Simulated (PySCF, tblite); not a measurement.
# CH4BF2Ga: geometry, infrared bands, NMR shifts and spin-spin couplings

What infrared bands, NMR shifts and spin-spin couplings should CH4BF2Ga (`B[CH2][Ga]([F])[F]`) show?

The runs use tblite 0.8.0 and PySCF 2.14.0, with density-fitted response routines of our own; the level of theory stands in each step. All values are computed, except where a source is named. Atoms are numbered from 0 throughout.

**1. The starting structure**

9 atoms, charge 0, multiplicity 1; geometry from: force field or distance geometry start.

Bonds of the start (Å): B0–C1 1.59, C1–Ga2 2.00, Ga2–F3 1.96, Ga2–F4 1.81, B0–H5 1.19, B0–H6 1.18, C1–H7 1.12, C1–H8 1.11.

**2. Optimising the geometry with GFN2-xTB**

The job: settings as JSON, then the geometry in Å.

```
{"job": {"kind": "relax", "xc": "GFN2-xTB", "basis": "xTB"}, "charge": 0, "multiplicity": 1}
B      1.338100     0.087400    -0.512400
C      0.317100    -0.004600     0.702500
Ga    -1.578400     0.178100     0.076100
F     -2.141400    -1.540900    -0.667700
F     -2.370400     1.719800    -0.448500
H      1.600800    -0.955200    -1.018100
H      1.927500     1.073900    -0.793000
H      0.204900    -1.070400     1.038200
H      0.715400     0.518000     1.597700
```

On the command line:

```console
> OMP_NUM_THREADS=1 python probes_run.py task.json out
```

This one command runs all jobs of the session in turn.

Log:

```text
step      E/eV     max force
  0    -439.91759    1.864
  1    -440.02407    1.225
  2    -440.15613    0.989
  3    -440.20139    0.799
  4    -440.24861    1.021
  5    -440.29761    0.982
  6    -440.34402    0.672
  7    -440.36229    0.509
  8    -440.37780    0.344
  9    -440.38307    0.265
 10    -440.38876    0.216
 11    -440.39228    0.190
 12    -440.39587    0.217
 13    -440.39900    0.192
 14    -440.40119    0.121
 15    -440.40272    0.122
 16    -440.40435    0.132
 17    -440.40627    0.151
 18    -440.40810    0.133
 19    -440.40947    0.139
 20    -440.41060    0.112
 21    -440.41199    0.153
 22    -440.41373    0.153
 23    -440.41527    0.114
 24    -440.41622    0.100
 25    -440.41684    0.083
 26    -440.41740    0.082
 27    -440.41811    0.102
 28    -440.41896    0.115
 29    -440.41970    0.098
 30    -440.42013    0.051
 31    -440.42037    0.040
 32    -440.42054    0.052
 33    -440.42075    0.062
 34    -440.42105    0.060
 35    -440.42139    0.066
 36    -440.42171    0.056
 37    -440.42202    0.048
 38    -440.42234    0.052
 39    -440.42264    0.045
 40    -440.42280    0.036
 41    -440.42287    0.021
 42    -440.42291    0.023
 43    -440.42297    0.023
 44    -440.42305    0.029
 45    -440.42313    0.029
 46    -440.42318    0.022
 47    -440.42324    0.030
 48    -440.42333    0.034
 49    -440.42345    0.034
 50    -440.42355    0.027
 51    -440.42360    0.022
 52    -440.42363    0.025
 53    -440.42367    0.025
 54    -440.42372    0.024
 55    -440.42377    0.017
 56    -440.42379    0.011
 57    -440.42380    0.009
```

Along the way: (not every step is listed)

| step | energy from step 0 (eV) | largest force (eV/Å) |
| --- | --- | --- |
| 0 | 0.0000 | 1.8641 |
| 1 | -0.1065 | 1.2247 |
| 2 | -0.2385 | 0.9886 |
| 3 | -0.2838 | 0.7991 |
| 4 | -0.3310 | 1.0210 |
| 5 | -0.3800 | 0.9821 |
| 6 | -0.4264 | 0.6716 |
| 7 | -0.4447 | 0.5094 |
| 8 | -0.4602 | 0.3442 |
| 12 | -0.4783 | 0.2167 |
| 16 | -0.4868 | 0.1319 |
| 20 | -0.4930 | 0.1119 |
| 24 | -0.4986 | 0.1005 |
| 28 | -0.5014 | 0.1155 |
| 32 | -0.5029 | 0.0522 |
| 36 | -0.5041 | 0.0561 |
| 40 | -0.5052 | 0.0365 |
| 44 | -0.5055 | 0.0295 |
| 48 | -0.5057 | 0.0336 |
| 52 | -0.5060 | 0.0249 |
| 53 | -0.5061 | 0.0252 |
| 54 | -0.5061 | 0.0236 |
| 55 | -0.5062 | 0.0175 |
| 56 | -0.5062 | 0.0114 |
| 57 | -0.5062 | 0.0086 |

Distances of close pairs at the start and the end, largest changes first:

| bond | before (Å) | after (Å) | change (Å) |
| --- | --- | --- | --- |
| Ga2–F3 | 1.956 | 1.758 | -0.197 |
| Ga2–F4 | 1.811 | 1.758 | -0.053 |
| C1–Ga2 | 2.005 | 2.051 | +0.046 |
| B0–C1 | 1.590 | 1.554 | -0.035 |
| C1–H7 | 1.123 | 1.090 | -0.033 |
| C1–H8 | 1.110 | 1.090 | -0.021 |
| B0–H5 | 1.188 | 1.169 | -0.019 |
| B0–H6 | 1.183 | 1.169 | -0.014 |

The end geometry stands in the next job.

**3. Infrared spectrum with GFN2-xTB**

The job: settings as JSON, then the geometry in Å.

```
{"job": {"kind": "ir", "xc": "GFN2-xTB", "basis": "xTB"}, "charge": 0, "multiplicity": 1}
B      1.331530     0.032993    -0.482129
C      0.440703    -0.142465     0.779407
Ga    -1.395787     0.068521    -0.108712
F     -2.373826    -1.272514    -0.689283
F     -2.205343     1.603080    -0.391907
H      1.631199    -0.903966    -1.114010
H      1.690404     1.102254    -0.789231
H      0.412177    -1.129142     1.241352
H      0.482504     0.647232     1.529334
```

Log:

```text
mode    cm-1     km/mol
  1     -16.0      1.52
  2      78.1      2.69
  3      96.9     13.42
  4     124.1     28.60
  5     143.9      8.84
  6     270.5      0.66
  7     403.8     20.19
  8     457.9     82.58
  9     487.1     57.27
 10     657.1      8.82
 11     823.0    103.67
 12     827.0     38.69
 13     977.7     38.98
 14     999.4     70.13
 15    1018.7     10.07
 16    1190.5     72.77
 17    1378.7      9.02
 18    2635.5     54.18
 19    2680.9     88.12
 20    2951.8      1.11
 21    2970.5     11.23
```

The strongest bands and the atoms that carry them (share of the mass-weighted mode):

| cm⁻¹ | km/mol | atoms |
| --- | --- | --- |
| 458 | 82.6 | F3 37 %, F4 36 %, Ga2 27 % |
| 487 | 57.3 | C1 33 %, Ga2 29 %, F4 16 %, F3 15 % |
| 823 | 103.7 | H6 36 %, H5 35 %, B0 25 % |
| 978 | 39.0 | H8 40 %, H7 39 % |
| 999 | 70.1 | C1 44 %, B0 24 %, H5 11 %, H6 10 % |
| 1190 | 72.8 | H6 36 %, H5 36 %, B0 23 % |
| 2636 | 54.2 | H5 51 %, H6 45 % |
| 2681 | 88.1 | H6 47 %, H5 42 %, B0 12 % |

**4. Shielding tensors: PBE0/pcSseg-1**

The job, as its differences from that of step 3:

```diff
@@ -1,2 +1,2 @@
-{"job": {"kind": "ir", "xc": "GFN2-xTB", "basis": "xTB"}, "charge": 0, "multiplicity": 1}
+{"job": {"kind": "nmr", "xc": "PBE0", "basis": "pcSseg-1"}, "charge": 0, "multiplicity": 1}
 B      1.331530     0.032993    -0.482129
```

Method: GIAO PBE0/pcSseg-1 NMR shielding, non-relativistic, gas phase.

Log:

```text
coarse grid: 38264 points
cycle   1  E = -2189.0131598747  dE = -4.053e-01  |g| = 1.314e+00  |ddm| = 2.845e+00
cycle   2  E = -2188.5709346525  dE =  4.422e-01  |g| = 2.178e+00  |ddm| = 1.917e+00
cycle   3  E = -2189.2119610397  dE = -6.410e-01  |g| = 2.543e-01  |ddm| = 1.313e+00
cycle   4  E = -2189.2212476500  dE = -9.287e-03  |g| = 9.151e-02  |ddm| = 1.929e-01
cycle   5  E = -2189.2224812493  dE = -1.234e-03  |g| = 1.090e-02  |ddm| = 6.000e-02
cycle   6  E = -2189.2225086852  dE = -2.744e-05  |g| = 4.117e-03  |ddm| = 1.156e-02
cycle   7  E = -2189.2225126714  dE = -3.986e-06  |g| = 5.491e-04  |ddm| = 2.912e-03
final grid: 80408 points
cycle   8  E = -2189.2224704664  dE = -9.838e-08  |g| = 5.892e-04  |ddm| = 1.018e-03
cycle   9  E = -2189.2224704639  dE =  2.502e-09  |g| = 6.672e-04  |ddm| = 7.082e-04
cycle  10  E = -2189.2224705177  dE = -5.378e-08  |g| = 7.900e-05  |ddm| = 3.359e-04
cycle  11  E = -2189.2224705189  dE = -1.142e-09  |g| = 2.085e-05  |ddm| = 5.610e-05
cycle  12  E = -2189.2224705189  dE = -5.002e-11  |g| = 3.431e-06  |ddm| = 1.220e-05
converged SCF energy = -2189.2224705189

GIAO shielding tensors (ppm)
atom      isotropic    diamagn.    paramagn.     s11        s22        s33       span
  0 B       22.613     191.969    -169.356    -51.680    -17.527    137.046    188.726
  1 C      139.035     257.581    -118.546     69.615    146.507    200.984    131.368
  2 Ga    1545.732    2639.881   -1094.149   1320.796   1498.233   1818.166    497.370
  3 F      288.873     476.707    -187.834    132.754    319.357    414.507    281.753
  4 F      288.453     476.695    -188.242    130.268    321.052    414.040    283.772
  5 H       24.152      29.438      -5.286     17.085     26.290     29.081     11.996
  6 H       24.159      29.453      -5.294     17.055     26.285     29.136     12.080
  7 H       28.287      30.648      -2.360     25.013     25.584     34.265      9.252
  8 H       28.284      30.618      -2.334     25.078     25.517     34.259      9.181
```

Run time: 12 s. Hardware: 1 thread of Arm Neoverse V2, shared host; peak memory 0.58 GiB.

The references, computed at this level on geometries of the same kind, shield at (ppm): ¹H TMS 31.72, ¹³C TMS 186.9, ¹⁹F CFCl3 170.9, ¹¹B BF3·OEt2 100.1. Their shielding less the atom's gives the shift. The references are single molecules in the gas phase, so shifts against H2O, NH3, PH3, H3PO4 or CFCl3 are not on the usual liquid scales and can be off by tens of ppm. Atoms listed in one row are averaged.

| atoms | environment | σ (ppm) | δ (ppm) |
| --- | --- | --- | --- |
| C1 | sp3 CH2 bonded to B and Ga | 139.0 | 47.9 |
| H5, H6 | hydrogen on a boron bonded to C | 24.16 | 7.56 |
| H7, H8 | hydrogen on an sp3 CH2 bonded to B and Ga | 28.29 | 3.43 |
| B0 | boron bonded to C, 2 H | 22.6 | 77.5 |
| Ga2 | Ga bonded to C, 2 F | 1546 | – |
| F3, F4 | fluorine bonded to Ga | 288.7 | -117.7 |

Charges from the same density, by scheme (e):

| atoms | Mulliken | IAO | Hirshfeld | ESP fit |
| --- | --- | --- | --- | --- |
| B0 | 0.12 | -0.01 | 0.12 | 0.52 |
| C1 | -0.69 | -0.62 | -0.20 | -0.73 |
| Ga2 | 1.14 | 1.27 | 0.69 | 1.05 |
| F3, F4 | -0.49 | -0.52 | -0.30 | -0.43 |

Mayer bond orders: B0–C1 1.06, C1–Ga2 0.89, Ga2–F3 0.86, Ga2–F4 0.86.

**5. J couplings: B3LYP/pcSseg-1+pcJ-1**

The job, as its differences from that of step 4:

```diff
@@ -1,2 +1,2 @@
-{"job": {"kind": "nmr", "xc": "PBE0", "basis": "pcSseg-1"}, "charge": 0, "multiplicity": 1}
+{"job": {"kind": "j", "xc": "B3LYP", "basis": "pcJ-1"}, "charge": 0, "multiplicity": 1}
 B      1.331530     0.032993    -0.482129
```

With the program's defaults for keys left out, this is: B3LYP/pcJ-1 Ga:pcSseg-1 indirect spin-spin coupling, non-relativistic, gas phase.

Log:

```text
coarse grid: 38264 points
cycle   1  E = -2189.6069616108  dE = -3.968e-01  |g| = 1.416e+00  |ddm| = 2.744e+00
cycle   2  E = -2188.9426646186  dE =  6.643e-01  |g| = 2.554e+00  |ddm| = 2.193e+00
cycle   3  E = -2189.8296993227  dE = -8.870e-01  |g| = 3.450e-01  |ddm| = 1.557e+00
cycle   4  E = -2189.8465502704  dE = -1.685e-02  |g| = 1.185e-01  |ddm| = 2.600e-01
cycle   5  E = -2189.8486669033  dE = -2.117e-03  |g| = 2.002e-02  |ddm| = 8.340e-02
cycle   6  E = -2189.8487563723  dE = -8.947e-05  |g| = 6.274e-03  |ddm| = 1.799e-02
cycle   7  E = -2189.8487650084  dE = -8.636e-06  |g| = 8.203e-04  |ddm| = 4.426e-03
final grid: 80408 points
cycle   8  E = -2189.8487234167  dE = -1.200e-07  |g| = 9.321e-04  |ddm| = 1.434e-03
cycle   9  E = -2189.8487233452  dE =  7.147e-08  |g| = 1.257e-03  |ddm| = 1.212e-03
cycle  10  E = -2189.8487235350  dE = -1.898e-07  |g| = 1.837e-04  |ddm| = 6.423e-04
cycle  11  E = -2189.8487235411  dE = -6.121e-09  |g| = 3.963e-05  |ddm| = 1.263e-04
cycle  12  E = -2189.8487235413  dE = -1.874e-10  |g| = 3.791e-06  |ddm| = 2.118e-05
converged SCF energy = -2189.8487235413

Indirect spin-spin couplings (Hz)
  i      j    bonds     total        FC       PSO       DSO        SD
  0 B    1 C    1     47.004    49.995    -3.393     0.233     0.169
  0 B    3 F    3     -0.094    -0.697     0.245    -0.436     0.794
  0 B    4 F    3     -0.509    -1.039     0.088    -0.387     0.828
  0 B    5 H    1    134.215   134.697    -1.607     0.560     0.565
  0 B    6 H    1    134.567   135.044    -1.607     0.562     0.568
  0 B    7 H    2     -4.263    -3.649    -0.322    -0.286    -0.006
  0 B    8 H    2     -4.448    -3.834    -0.328    -0.281    -0.005
  1 C    3 F    2     -8.535    -1.683    -8.078    -0.611     1.836
  1 C    4 F    2     -8.339    -1.649    -7.994    -0.622     1.926
  1 C    5 H    2      7.100     7.531    -0.454    -0.023     0.045
  1 C    6 H    2      6.878     7.310    -0.457    -0.021     0.046
  1 C    7 H    1    147.930   145.456     1.003     0.955     0.515
  1 C    8 H    1    147.393   144.904     1.018     0.955     0.515
  3 F    4 F    2   -214.775   -45.605  -194.813    -2.318    27.961
  3 F    5 H    4     -0.293     0.239    -0.112    -0.373    -0.047
  3 F    6 H    4     -1.372    -0.278     0.589    -1.612    -0.071
  3 F    7 H    3     -5.757    -3.162    -1.342    -0.603    -0.649
  3 F    8 H    3     -0.053     2.595     0.035    -2.886     0.203
  4 F    5 H    4     -1.255    -0.228     0.553    -1.493    -0.088
  4 F    7 H    3      0.358     3.033     0.032    -2.987     0.280
  4 F    8 H    3     -5.708    -3.169    -1.206    -0.735    -0.597
  5 H    6 H    2      6.431     6.131     2.062    -1.919     0.157
  5 H    7 H    3      6.517     6.199     0.230     0.012     0.076
  5 H    8 H    3     13.445    13.443     1.923    -1.924     0.004
  6 H    7 H    3     13.520    13.520     1.929    -1.931     0.002
  6 H    8 H    3      6.541     6.219     0.217     0.028     0.078
  7 H    8 H    2     -2.132    -3.415     3.107    -2.029     0.206
```

It took 45 s on 1 thread of Arm Neoverse V2, shared host; peak memory 0.81 GiB.

A choice of the couplings up to four bonds, sorted by the number of bonds, with means over like pairs; isotopes 11B, 13C, 19F, 1H:

| pair | bonds | J (Hz) | Fermi contact (Hz) |
| --- | --- | --- | --- |
| C1–H7 | 1 | 147.7 | 145.2 |
| B0–H5 | 1 | 134.4 | 134.9 |
| B0–C1 | 1 | 47.0 | 50.0 |
| F3–F4 | 2 | -214.8 | -45.6 |
| C1–F3 | 2 | -8.4 | -1.7 |
| C1–H5 | 2 | 7.0 | 7.4 |
| H5–H6 | 2 | 6.4 | 6.1 |
| B0–H7 | 2 | -4.4 | -3.7 |
| H7–H8 | 2 | -2.1 | -3.4 |
| H5–H7 | 3 | 10.0 | 9.8 |
| F3–H7 | 3 | -2.8 | -0.2 |

Means hide unlike values in this fixed geometry: H5–H7 from 6.5 to 13.5 Hz; F3–H7 from -5.8 to 0.4 Hz. They hold only if the pairs exchange fast.

The response was solved for the nuclei of B, C, F, H alone, so couplings that need other nuclei can be missing.

Quadrupole couplings from the field gradients of the same density:

| atom | isotope | eQq/h (MHz) | η |
| --- | --- | --- | --- |
| Ga2 | 69Ga | 106.4 | 0.27 |
| B0 | 11B | 5.512 | 0.09 |

Shifts (PBE0/pcSseg-1, unscaled) and these couplings together give the proton spectrum at 300 MHz below. Couplings to quadrupolar nuclei are left out.

¹H NMR δ 7.56 (br, 2H), 3.43 (m, 2H).

**6. What came out**

```
                                                                 quantity                     value
                                strongest single infrared mode (GFN2-xTB)      823 cm⁻¹, 104 km/mol
                                             zero-point energy (GFN2-xTB)             30.3 kcal/mol
                                   ¹³C shifts against TMS (PBE0/pcSseg-1)                  47.9 ppm
   ¹H shifts against TMS (PBE0/pcSseg-1, means over atoms taken as alike)            7.56, 3.43 ppm
                              ¹¹B shifts against BF3·OEt2 (PBE0/pcSseg-1)                  77.5 ppm
¹⁹F shifts against CFCl3 (PBE0/pcSseg-1, means over atoms taken as alike)                -117.7 ppm
                                         shieldings of Ga (PBE0/pcSseg-1)            Ga2 1545.7 ppm
                     largest coupling of the table (B3LYP/pcSseg-1+pcJ-1)  ²J(F,F) F3–F4, -214.8 Hz
```

**Reading.** Over 57 steps the energy fell by 0.506 eV; of the close pairs, Ga2–F3 changed most, 1.956 to 1.758 Å. The lowest mode is slightly imaginary (16i cm⁻¹), a soft motion within the noise of the Hessian, so the minimum is not strictly shown. The strongest single mode, at 823 cm⁻¹, is spread over several atoms, H6, H5, B0 among them. GFN2-xTB is a fitted tight-binding method: band positions and strengths are rough. Its intensities can rank the bands wrongly. At PBE0/pcSseg-1: The widest tensor belongs to Ga2: span 497 ppm, with a paramagnetic part of -1094 ppm. Of the pairs tabulated at B3LYP/pcSseg-1+pcJ-1, F3–F4 couples most strongly (-214.8 Hz; Fermi contact -45.6 Hz). Couplings across rotatable bonds belong to this one conformer; where others are populated, the observed values are averages. Density functionals describe couplings to fluorine poorly, F–F couplings above all, so those rows are rough. Spin-orbit coupling is left out, which matters for shieldings and couplings at and beside the heavy atoms. The conformer search found further structures of the same energy, which may be mirror or relabelled copies of this one.
